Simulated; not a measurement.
# Cd5HgSe6: a closer look at a trial structure, part 4 of 4

Aim: for this structure of Cd5HgSe6, see whether it has a gap, which orbitals make up the states near it and how charge is shared, tighten the relaxation and compute its phonons.

DFT PBE, scalar-relativistic, plane waves, PAW. The steps go on from the part before.

## (6) Phonons at the zone centre

The input, input.yaml:

```yaml
crystal:
  lattice:
    - [4.390018181, 0.0, 0.0]
    - [-2.1950090905, 3.8018672678, 0.0]
    - [0.0, 0.0, 21.4888386568]
  atoms:
    - { symbol: Cd, position: [0.0, 0.0, 0.9994569606] }
    - { symbol: Cd, position: [0.3333333333, 0.6666666667, 0.8332503052] }
    - { symbol: Cd, position: [0.6666666667, 0.3333333333, 0.6670513928] }
    - { symbol: Cd, position: [0.0, 0.0, 0.5006750865] }
    - { symbol: Cd, position: [0.6666666667, 0.3333333333, 0.165550698] }
    - { symbol: Hg, position: [0.3333333333, 0.6666666667, 0.3337082596] }
    - { symbol: Se, position: [0.3333333333, 0.6666666667, 0.9581565384] }
    - { symbol: Se, position: [0.6666666667, 0.3333333333, 0.7919572405] }
    - { symbol: Se, position: [0.0, 0.0, 0.6257145738] }
    - { symbol: Se, position: [0.3333333333, 0.6666666667, 0.4596098886] }
    - { symbol: Se, position: [0.6666666667, 0.3333333333, 0.2904893267] }
    - { symbol: Se, position: [0.0, 0.0, 0.1243797294] }
basis:
  ecutwfc: 420
kpoints:
  mp_grid: { grid: [12, 12, 2] }
hamiltonian:
  xc: pbe
scf:
  occupations: { method: gaussian, width: 0.01 }
output:
  eigenvalues: true
phonons:
  method: dfpt
```

Command:

```bash
$ dft run input.yaml --threads 4 --pin off --max-ram 8192MiB --backend cpu --events-out ev --progress --plain --runs-dir out
```

What it wrote:

```text
Warning: RAYON_NUM_THREADS=4 ignored (pool sized by the plan → 4); use --threads N
Engine: dft, x86_64-unknown-linux-gnu
Pseudopotentials: kind: paw
Pseudopotential: Cd, paw, valence charge 20, recommended cutoff 420 eV (normal), Cd.paw
Pseudopotential: Hg, paw, valence charge 20, recommended cutoff 420 eV (normal), Hg.paw
Pseudopotential: Se, paw, valence charge 16, recommended cutoff 420 eV (normal), Se.paw
Functional definition: PBE
  parameter kappa = 0.804
  parameter beta = 0.06672455060314922
  exchange = pbe_x(kappa = kappa, mu = beta*pi^2/3)
  correlation = pbe_c(beta = beta)
Crystal: 12 atoms, lattice volume = 358.654 Å³
Basis set: ecut = 420 eV, 7061 PW (Γ), exchange–correlation on 60×60×288 points (8 copies of the dense FFT grid, shifted against one another)
Bands: 130, of which v1, the nominal top of the filled ones, is band 108 counted from 1 (107 counted from 0)
Symmetry: 6 space group operations
k-points: 86 of 288 (irreducible under 2 space group operations, time reversal used)
Non-local potential: Cd, projectors of the file, l = 0: 3, l = 1: 2, l = 2: 2, l = 3: 1
Non-local potential: Hg, projectors of the file, l = 0: 3, l = 1: 2, l = 2: 2, l = 3: 1
Non-local potential: Se, projectors of the file, l = 0: 2, l = 1: 2, l = 2: 3, l = 3: 1
PAW form: soft (Blöchl's): semilocal exchange-correlation on the pseudo side does not see the compensation charge
PAW one-centre angular grid: Cd, 590 points (default); XC on 64 Gauss nodes
PAW one-centre angular grid: Hg, 590 points (default); XC on 64 Gauss nodes
PAW one-centre angular grid: Se, 590 points (default); XC on 64 Gauss nodes
Initial density: superposition of atomic densities (neutral atoms: chi_scale 0, normalization atom), corrected by the library's trained network
Initial wavefunctions: pseudopotential atomic-orbital guess
Functional: x = pbe(κ = 0.804, μ = 0.2195149727645171), c = pbe(β = 0.06672455060314922)
SCF iter   1: F=—  HF=-87906.925028 eV  |F-HF|=—  |Δ(HF+E_count)|=         —  Δρ=1.20e-3  dr2=1.26e-2  ethr=1.77e-3  ⟨swp⟩=6.0  Hψ=39223  notcnv=0  defer=26
preconditioner: auto → Resta (q_TF=auto, 2.507 Å⁻¹)  ε∞=4.1  [insulator: Δε(μ)=0.056 eV  Ē_g=11.509 eV  σ=0.010 eV  W_gap=1.00  n_scr=94 (ndim 8)  ℏωp=20.4 eV  f_vac=0.219  D(μ)=0.00/eV (n_scr^D=0)  ε∞_Penn≈4.1]
SCF iter   2: F=—  HF=-87906.926699 eV  |F-HF|=—  |Δ(HF+E_count)|=   1.67e-3  Δρ=5.68e-4  dr2=2.32e-3  ethr=5.84e-6  ⟨swp⟩=2.0  Hψ=18164  notcnv=0  defer=1272
SCF iter   3: F=—  HF=-87906.926879 eV  |F-HF|=—  |Δ(HF+E_count)|=   1.80e-4  Δρ=2.04e-4  dr2=2.80e-4  ethr=1.07e-6  ⟨swp⟩=2.0  Hψ=16950  notcnv=0  defer=1272
SCF iter   4: F=—  HF=-87906.927085 eV  |F-HF|=—  |Δ(HF+E_count)|=   2.06e-4  Δρ=1.05e-4  dr2=5.97e-5  ethr=1.30e-7  ⟨swp⟩=2.0  Hψ=16665  notcnv=0  defer=1272
SCF iter   5: F=—  HF=-87906.927205 eV  |F-HF|=—  |Δ(HF+E_count)|=   1.21e-4  Δρ=2.85e-5  dr2=4.32e-6  ethr=2.76e-8  ⟨swp⟩=2.0  Hψ=17451  notcnv=0  defer=1272
SCF iter   6: F=—  HF=-87906.927634 eV  |F-HF|=—  |Δ(HF+E_count)|=   4.28e-4  Δρ=1.30e-5  dr2=5.33e-7  ethr=2.00e-9  ⟨swp⟩=2.0  Hψ=17132  notcnv=0  defer=1272
SCF iter   7: F=—  HF=-87906.927635 eV  |F-HF|=—  |Δ(HF+E_count)|=   8.14e-7  Δρ=4.43e-6  dr2=1.07e-7  ethr=2.47e-10  ⟨swp⟩=2.0  Hψ=17132  notcnv=0  defer=1272
SCF iter   8: F=—  HF=-87906.927635 eV  |F-HF|=—  |Δ(HF+E_count)|=   1.19e-7  Δρ=1.30e-6  dr2=1.57e-8  ethr=4.95e-11  ⟨swp⟩=2.0  Hψ=17132  notcnv=0  defer=1272
SCF iter   9: F=—  HF=-87906.927635 eV  |F-HF|=—  |Δ(HF+E_count)|=   1.06e-8  Δρ=5.18e-7  dr2=1.11e-9  ethr=7.27e-12  ⟨swp⟩=2.0  Hψ=16702  notcnv=0  defer=1272
SCF iter  10: F=—  HF=-87906.927635 eV  |F-HF|=—  |Δ(HF+E_count)|=   2.92e-9  Δρ=1.91e-7  dr2=2.08e-10  ethr=1.00e-12  ⟨swp⟩=2.0  Hψ=16272  notcnv=0  defer=1272
SCF iter  11: F=—  HF=-87906.927635 eV  |F-HF|=—  |Δ(HF+E_count)|=  2.62e-10  Δρ=6.14e-8  dr2=2.44e-11  ethr=1.00e-12  ⟨swp⟩=2.0  Hψ=10657  notcnv=0  defer=1272
SCF iter  12: F=-87906.927635 eV  HF=-87906.927635 eV  |F-HF|=2.91e-11  |Δ(HF+E_count)|=  5.82e-11  Δρ=2.63e-8  dr2=6.02e-12  ethr=1.00e-12  ⟨swp⟩=10.2  Hψ=55802  notcnv=0
SCF 1 converged in 12 iterations: F = -87906.927635 eV  dr2 = 6.02e-12
DFPT response loops at Γ: preconditioner auto → none (the input reference at scf.mixing.eps_inf says where Resta's filter doesn't serve); β = 0.50; Broyden in place of MSR1
the run's response loops start from zero, take more passes and end by a threshold: the memory limit or budget leaves too little room for the subspace of the ground state's own states beside the solves, or none could be made (phonons.method)
```

Run time: 33 min. Hardware: 4 threads of Intel Xeon Platinum 8488C (Sapphire Rapids), shared host.

It was stopped at the time limit.

## (7) Results

What follows sums up all 4 parts.

| quantity | value |
| --- | --- |
| gap | 0.09 eV, direct on the path |

What this shows: It has a gap of 0.09 eV, with the valence top at Γ and the conduction bottom at Γ on the path. Of the projected weight, the top eV of the valence band is Se 4p (93 %), and the lowest eV of the conduction band Se 4p (41 %) and Cd 5s (29 %). Unless an input says otherwise, spin-orbit coupling is left out, which matters for the bands of Hg.
